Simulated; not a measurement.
**Li, Li53 defect cell: relaxing cell and atoms, single point and relaxing the atoms**

Aim: for Li, Li53 defect cell, 4 runs in a chain (relaxing cell and atoms, single point and relaxing the atoms).

Method: DFT PBE, scalar-relativistic, plane waves, PAW.

## Step 1: The starting structure

Symmetry: Im-3m, No. 229, cubic system. The conventional cell has a = 3.470 Å, b = 3.470 Å, c = 3.470 Å, α = 90.00°, β = 90.00°, γ = 90.00°. Around Li (site symmetry m-3m) lie 8 Li at 3.01 Å.

Coordinates:

```
CELL_PARAMETERS angstrom
3.47000 0.00000 0.00000
0.00000 3.47000 0.00000
0.00000 0.00000 3.47000
ATOMIC_POSITIONS crystal
Li 0.00000 0.00000 0.00000
Li 0.50000 0.50000 0.50000
```

## Step 2: Relaxing cell and atoms: Li, no spin

Input file input.yaml:

```yaml
crystal:
  lattice:
    - [3.47, 0.0, 0.0]
    - [0.0, 3.47, 0.0]
    - [0.0, 0.0, 3.47]
  atoms:
    - { symbol: Li, position: [0.0, 0.0, 0.0] }
    - { symbol: Li, position: [0.5, 0.5, 0.5] }
scf:
  occupations: { method: methfessel_paxton, width: 0.1 }
output:
  forces: true
  stress: true
  eigenvalues: true
  write_density: true
  write_potential: true
  elf: true
  volumetric_format: npy
hamiltonian:
  xc: pbe
kpoints:
  mp_grid: { grid: [20, 20, 20] }
relax:
  f_tol: 0.005
  cell: { stress_tol: 0.02 }
```

Launch:

```sh
$ dft run input.yaml --threads 4 --pin off --max-ram 14336MiB --backend cpu --events-out ev --progress --plain --runs-dir out
```

Standard output, shortened:

```text
Warning: RAYON_NUM_THREADS=4 ignored (pool sized by the plan → 4); use --threads N
[...]
Pseudopotentials: kind: paw
Pseudopotential: Li, paw, valence charge 3, recommended cutoff 420 eV (normal), Li.paw
Functional definition: PBE
[...]
Crystal: 2 atoms, lattice volume = 41.782 Å³
Basis set: ecut = 420 eV, 799 PW (Γ), exchange–correlation on 48×48×48 points (8 copies of the dense FFT grid, shifted against one another)
Bands: 7, of which v1, the nominal top of the filled ones, is band 3 counted from 1 (2 counted from 0)
Symmetry: 96 space group operations
Space group: Im-3m (ITA 229), of the structure as read, at distance tolerance 3.5e-5 Å
k-points: 286 of 8000
[...]
SCF iter   1: F=—  HF=-409.370837 eV  |F-HF|=—  |Δ(HF+E_count)|=         —  Δρ=1.50e-4  dr2=7.64e-6  ethr=1.77e-3  ⟨swp⟩=4.0  Hψ=13835  notcnv=0
[...]
relax step   1: F+E_penalty+E_count = -409.37077181 eV  Δ(F+E_penalty+E_count) = +0.000e0 eV  max|allowed force component| = 1.584e-29 eV/Å  Δτ_max = 0.0000 Å  P = -0.409 GPa  Ω = 41.782 Å³  (3 SCF iters, dr2 threshold 1.00e-7 eV, accepted)
[...]
relax step   3: F+E_penalty+E_count = -409.37244993 eV  Δ(F+E_penalty+E_count) = -4.026e-4 eV  max|allowed force component| = 7.575e-32 eV/Å  Δτ_max = 0.0000 Å  P = +0.008 GPa  Ω = 40.481 Å³  energy of the carried Pulay correction = +8.738e-6 eV  (3 SCF iters, dr2 threshold 1.05e-7 eV, accepted)
[...]
relax step   4: F+E_penalty+E_count = -409.37243928 eV  Δ(F+E_penalty+E_count) = +1.065e-5 eV  max|allowed force component| = 3.508e-31 eV/Å  Δτ_max = 0.0000 Å  P = +0.008 GPa  Ω = 40.481 Å³  stress off target by 8.23e-3 GPa  SCF on the basis re-selected at this cell (its energy is not [...]
SCF converged after 4 iterations
Stability not checked: this state was not tested for a lower state beside it, because cold or Methfessel-Paxton smearing, or corrected tetrahedra, fill the levels in a way that the test cannot read (fill_not_monotonic; see scf.lower_state_search)
Free energy (F): -409.372439 eV
[...]
E sigma→0 (E₀):  -409.372320 eV
Entropy (-TS):   -0.000478 eV (-0.239 meV/atom)
Fermi energy:    1.046660 eV
[...]
--- Forces (eV/Å), atoms counted from 1 ---
  atom   1  Li     0.00000000     0.00000000     0.00000000
  atom   2  Li     0.00000000    -0.00000000     0.00000000
[...]
--- Stress (GPa, compression-positive) ---
        0.008230       0.000000       0.000000
        0.000000       0.008230      -0.000000
        0.000000      -0.000000       0.008230
  P = ⅓ Tr σ = 0.0082 GPa (0.082 kbar)
--- Band table (eV; the first three rows and the last of 286) ---
  k-point 0: bands = ["-45.4844", "-45.4516", "-2.5480", "6.5553", "6.5553", "6.5553", "8.8088"]
[...]
--- Relaxed structure (3 steps of the walk, 3 accepted, 1 SCFs on fresh bases) ---
  F+E_penalty+E_count = -409.37243928 eV   max|allowed force component| = 3.508e-31 eV/Å   (the final SCF, on the basis selected at the relaxed cell)
  cell:  # Å, volume = 40.4810 Å³
    - [3.4336062742822873, -1.0592614694129797e-33, 3.851859888774472e-34]
    - [-1.5728427879162425e-33, 3.4336062742822873, 1.6049416203226965e-35]
    - [3.851859888774472e-34, 0.0, 3.4336062742822873]
  atoms:
    - { symbol: Li, position: [0.0, 0.0, 0.0] }
    - { symbol: Li, position: [0.5, 0.5, 0.5] }
```

Run time: 4.4 s. Hardware: 4 threads of Arm Neoverse V2, shared host; peak memory 0.4 GiB.

Step by step:

| step | E - E(step 1) (eV/cell) | largest force component (eV/Å) | pressure (GPa) | volume (Å³) |
| --- | --- | --- | --- | --- |
| 1 | 0.0000 | 0.0000 | -0.41 | 41.78 |
| 2 | -0.0013 | 0.0000 | -0.20 | 41.12 |
| 3 | -0.0017 | 0.0000 | 0.01 | 40.48 |
| 4 | -0.0017 | 0.0000 | 0.01 | 40.48 |

Step 1 is the start. Step 4 repeats the geometry before it on a plane-wave basis chosen anew for that cell, so its energy need not be comparable with the rows above.

|  | before | after | change |
| --- | --- | --- | --- |
| a (Å) | 3.470 | 3.434 | -1.0 % |
| b (Å) | 3.470 | 3.434 | -1.0 % |
| c (Å) | 3.470 | 3.434 | -1.0 % |
| volume (Å³/atom) | 20.89 | 20.24 | -3.1 % |
| shortest distance (Å) | 3.005 | 2.974 | -1.0 % |
| space group (0.01 Å) | Im-3m | Im-3m | same |

Forces and stress were held to the start's 96 operations: a distortion of lower symmetry was not tested.

Density in a lattice plane of the grid's cell (edges 3.43 and 3.43 Å, at 0.000 of the third edge), which holds Li.

Ten even steps from '0' (0.05 e/Å³) to '9' (9.47 e/Å³):
```
763100000000000000000136
331000000000000000000013
100000000000000000000000
000000000000000000000000
000000000000000000000000
000000000000000000000000
000000000000000000000000
000000000000000000000000
000000000000000000000000
000000000000000000000000
000000000000000000000000
000000000000000000000000
000000000000000000000000
000000000000000000000000
000000000000000000000000
000000000000000000000000
100000000000000000000000
331000000000000000000013
763100000000000000000136
985200000000000000000258
```
Columns run along the first of these edges and rows up along the second, over one cell in 24 and 20 even steps from the bottom left corner. Atoms in the plane (fractional): Li at (0.00, 0.00).

ELF in the same plane.

Ten even steps from ' ' (0.03) to '@' (1.00):
```
@@@@@@##..      ::==++******++==::      ..##@@@@
@@@@**--      ..--==++******++==--..      --**@@
====::        ::==++++******++++==::        ::==
            ..--==++**********++==--..          
          ..--==++**************++==--..        
........::--==++******************++==--::......
------====++++**********************++++====----
++++++++++******************************++++++++
************************************************
************************************************
************************************************
++++++++++******************************++++++++
------====++++**********************++++====----
........::--==++******************++==--::......
          ..--==++**************++==--..        
            ..--==++**********++==--..          
====::        ::==++++******++++==::        ::==
@@@@**--      ..--==++******++==--..      --**@@
@@@@@@##..      ::==++******++==::      ..##@@@@
@@@@@@##::      ::==++******++==::      ::##@@@@
```
Columns run along the first of these edges and rows up along the second, over one cell in 24 and 20 even steps from the bottom left corner. Atoms in the plane (fractional): Li at (0.00, 0.00).

Both are smooth fields of the valence electrons: close to the nuclei they are not physical.

Maxima of ELF outside the ion cores: 0.66 between the atoms, 1.9 Å from Li.

## Step 3: Single point

It takes the final geometry of step 2: a supercell is built.

Input file input.yaml:

```yaml
crystal:
  lattice:
    - [10.3008188228, 0.0, 0.0]
    - [0.0, 10.3008188228, 0.0]
    - [0.0, 0.0, 10.3008188228]
  atoms:
    - { symbol: Li, position: [0.0, 0.0, 0.0] }
    - { symbol: Li, position: [0.0, 0.0, 0.3333333333] }
    - { symbol: Li, position: [0.0, 0.0, 0.6666666667] }
    - { symbol: Li, position: [0.0, 0.3333333333, 0.0] }
    - { symbol: Li, position: [0.0, 0.3333333333, 0.3333333333] }
    - { symbol: Li, position: [0.0, 0.3333333333, 0.6666666667] }
    - { symbol: Li, position: [0.0, 0.6666666667, 0.0] }
    - { symbol: Li, position: [0.0, 0.6666666667, 0.3333333333] }
    - { symbol: Li, position: [0.0, 0.6666666667, 0.6666666667] }
    - { symbol: Li, position: [0.3333333333, 0.0, 0.0] }
    - { symbol: Li, position: [0.3333333333, 0.0, 0.3333333333] }
    - { symbol: Li, position: [0.3333333333, 0.0, 0.6666666667] }
    - { symbol: Li, position: [0.3333333333, 0.3333333333, 0.0] }
    - { symbol: Li, position: [0.3333333333, 0.3333333333, 0.3333333333] }
    - { symbol: Li, position: [0.3333333333, 0.3333333333, 0.6666666667] }
    - { symbol: Li, position: [0.3333333333, 0.6666666667, 0.0] }
    - { symbol: Li, position: [0.3333333333, 0.6666666667, 0.3333333333] }
    - { symbol: Li, position: [0.3333333333, 0.6666666667, 0.6666666667] }
    - { symbol: Li, position: [0.6666666667, 0.0, 0.0] }
    - { symbol: Li, position: [0.6666666667, 0.0, 0.3333333333] }
    - { symbol: Li, position: [0.6666666667, 0.0, 0.6666666667] }
    - { symbol: Li, position: [0.6666666667, 0.3333333333, 0.0] }
    - { symbol: Li, position: [0.6666666667, 0.3333333333, 0.3333333333] }
    - { symbol: Li, position: [0.6666666667, 0.3333333333, 0.6666666667] }
    - { symbol: Li, position: [0.6666666667, 0.6666666667, 0.0] }
    - { symbol: Li, position: [0.6666666667, 0.6666666667, 0.3333333333] }
    - { symbol: Li, position: [0.6666666667, 0.6666666667, 0.6666666667] }
    - { symbol: Li, position: [0.1666666667, 0.1666666667, 0.1666666667] }
    - { symbol: Li, position: [0.1666666667, 0.1666666667, 0.5] }
    - { symbol: Li, position: [0.1666666667, 0.1666666667, 0.8333333333] }
    - { symbol: Li, position: [0.1666666667, 0.5, 0.1666666667] }
    - { symbol: Li, position: [0.1666666667, 0.5, 0.5] }
    - { symbol: Li, position: [0.1666666667, 0.5, 0.8333333333] }
    - { symbol: Li, position: [0.1666666667, 0.8333333333, 0.1666666667] }
    - { symbol: Li, position: [0.1666666667, 0.8333333333, 0.5] }
    - { symbol: Li, position: [0.1666666667, 0.8333333333, 0.8333333333] }
    - { symbol: Li, position: [0.5, 0.1666666667, 0.1666666667] }
    - { symbol: Li, position: [0.5, 0.1666666667, 0.5] }
    - { symbol: Li, position: [0.5, 0.1666666667, 0.8333333333] }
    - { symbol: Li, position: [0.5, 0.5, 0.1666666667] }
    - { symbol: Li, position: [0.5, 0.5, 0.5] }
    - { symbol: Li, position: [0.5, 0.5, 0.8333333333] }
    - { symbol: Li, position: [0.5, 0.8333333333, 0.1666666667] }
    - { symbol: Li, position: [0.5, 0.8333333333, 0.5] }
    - { symbol: Li, position: [0.5, 0.8333333333, 0.8333333333] }
    - { symbol: Li, position: [0.8333333333, 0.1666666667, 0.1666666667] }
    - { symbol: Li, position: [0.8333333333, 0.1666666667, 0.5] }
    - { symbol: Li, position: [0.8333333333, 0.1666666667, 0.8333333333] }
    - { symbol: Li, position: [0.8333333333, 0.5, 0.1666666667] }
    - { symbol: Li, position: [0.8333333333, 0.5, 0.5] }
    - { symbol: Li, position: [0.8333333333, 0.5, 0.8333333333] }
    - { symbol: Li, position: [0.8333333333, 0.8333333333, 0.1666666667] }
    - { symbol: Li, position: [0.8333333333, 0.8333333333, 0.5] }
    - { symbol: Li, position: [0.8333333333, 0.8333333333, 0.8333333333] }
scf:
  occupations: { method: methfessel_paxton, width: 0.1 }
output:
  forces: true
  stress: true
  eigenvalues: true
hamiltonian:
  xc: pbe
kpoints:
  mp_grid: { grid: [6, 6, 6] }
```

Launch:

```sh
$ dft run input.yaml --threads 4 --pin off --max-ram 14336MiB --backend cpu --events-out ev --progress --plain --runs-dir out
```

Standard output, shortened:

```text
Warning: RAYON_NUM_THREADS=4 ignored (pool sized by the plan → 4); use --threads N
[...]
[... 3 set-up lines as earlier in the session ...]
[...]
Crystal: 54 atoms, lattice volume = 1092.988 Å³
Basis set: ecut = 420 eV, 21367 PW (Γ), exchange–correlation on 144×144×144 points (8 copies of the dense FFT grid, shifted against one another)
Bands: 135, of which v1, the nominal top of the filled ones, is band 81 counted from 1 (80 counted from 0)
Symmetry: 2592 space group operations
Space group: Im-3m (ITA 229), of the structure as read, at distance tolerance 1.0e-4 Å
k-points: 20 of 216
[...]
SCF iter   1: F=—  HF=-11053.085246 eV  |F-HF|=—  |Δ(HF+E_count)|=         —  Δρ=1.40e-4  dr2=1.56e-4  ethr=1.77e-3  ⟨swp⟩=10.5  Hψ=15625  notcnv=0  defer=170
[...]
Free energy (F): -11053.078833 eV
[...]
E sigma→0 (E₀):  -11053.076692 eV
Entropy (-TS):   -0.008564 eV (-0.159 meV/atom)
Fermi energy:    1.051853 eV
[...]
--- Forces (eV/Å), atoms counted from 1 ---
  atom   1  Li     0.00000000     0.00000000     0.00000000
  atom   2  Li     0.00000000     0.00000000     0.00000000
  atom   3  Li     0.00000000     0.00000000     0.00000000
  atom   4  Li     0.00000000    -0.00000000     0.00000000
  atom   5  Li     0.00000000    -0.00000000     0.00000000
  atom   6  Li     0.00000000    -0.00000000    -0.00000000
  atom   7  Li     0.00000000     0.00000000     0.00000000
  atom   8  Li     0.00000000    -0.00000000     0.00000000
[...]
--- Stress (GPa, compression-positive) ---
       -0.002619      -0.000000       0.000000
        0.000000      -0.002619      -0.000000
        0.000000      -0.000000      -0.002619
  P = ⅓ Tr σ = -0.0026 GPa (-0.026 kbar)
--- Band table (eV; the first three rows and the last of 20) ---
[...]
```

Wall time 76 s (4 threads of Arm Neoverse V2, shared host); peak memory 4.7 GiB.

## Step 4: Relaxing the atoms: Li53 defect cell

It takes the final geometry of step 3: 1 atom is removed.

input.yaml: that of step 3 with these lines changed.

```diff
@@ -6,3 +6,2 @@
   atoms:
-    - { symbol: Li, position: [0.0, 0.0, 0.0] }
     - { symbol: Li, position: [0.0, 0.0, 0.3333333333] }
@@ -64,3 +63,3 @@
   forces: true
-  stress: true
+  stress: false
   eigenvalues: true
@@ -70 +69,4 @@
   mp_grid: { grid: [6, 6, 6] }
+relax:
+  f_tol: 0.01
+  adjacent_minimum: "off"
```

Launch:

```sh
$ dft run input.yaml --threads 4 --pin off --max-ram 14336MiB --backend cpu --events-out ev --progress --plain --runs-dir out
```

Standard output, shortened:

```text
Warning: RAYON_NUM_THREADS=4 ignored (pool sized by the plan → 4); use --threads N
[...]
[... 3 set-up lines as earlier in the session ...]
[...]
Crystal: 53 atoms, lattice volume = 1092.988 Å³
Basis set: ecut = 420 eV, 21367 PW (Γ), exchange–correlation on 144×144×144 points (8 copies of the dense FFT grid, shifted against one another)
Bands: 133, of which v1, the nominal top of the filled ones, is band 80 counted from 1 (79 counted from 0)
Symmetry: 48 space group operations
Space group: Pm-3m (ITA 221), of the structure as read, at distance tolerance 1.0e-4 Å
k-points: 20 of 216
[...]
SCF iter   1: F=—  HF=-10847.780059 eV  |F-HF|=—  |Δ(HF+E_count)|=         —  Δρ=3.46e-4  dr2=1.55e-2  ethr=1.77e-3  ⟨swp⟩=10.7  Hψ=16472  notcnv=0  defer=232
[...]
    - { symbol: Li, position: [0.49999999999999994, 0.8325056404802693, 0.16749435951973052] }
    - { symbol: Li, position: [0.49999999999999994, 0.8343100993261529, 0.49999999999999994] }
    - { symbol: Li, position: [0.49999999999999994, 0.8325056404802693, 0.8325056404802693] }
    - { symbol: Li, position: [0.8438446742136199, 0.15615532578638, 0.15615532578638] }
    - { symbol: Li, position: [0.8325056404802693, 0.16749435951973052, 0.49999999999999994] }
    - { symbol: Li, position: [0.8438446742136199, 0.15615532578638, 0.8438446742136199] }
    - { symbol: Li, position: [0.8325056404802693, 0.49999999999999994, 0.16749435951973052] }
    - { symbol: Li, position: [0.8343100993261529, 0.49999999999999994, 0.49999999999999994] }
    - { symbol: Li, position: [0.8325056404802693, 0.49999999999999994, 0.8325056404802693] }
    - { symbol: Li, position: [0.8438446742136199, 0.8438446742136199, 0.15615532578637997] }
    - { symbol: Li, position: [0.8325056404802693, 0.8325056404802693, 0.49999999999999994] }
    - { symbol: Li, position: [0.8438446742136199, 0.8438446742136199, 0.8438446742136199] }
```

It took 4.7 min on 4 threads of Arm Neoverse V2, shared host; peak memory 4.7 GiB.

Step by step:

| step | E - E(step 1) (eV/cell) | largest force component (eV/Å) |
| --- | --- | --- |
| 1 | 0.0000 | 0.0804 |
| 2 | -0.0760 | 0.0249 |
| 3 | -0.0931 | 0.0150 |
| 4 | -0.0992 | 0.0020 |

Step 1 is the start.

[end of part 1 of 2]
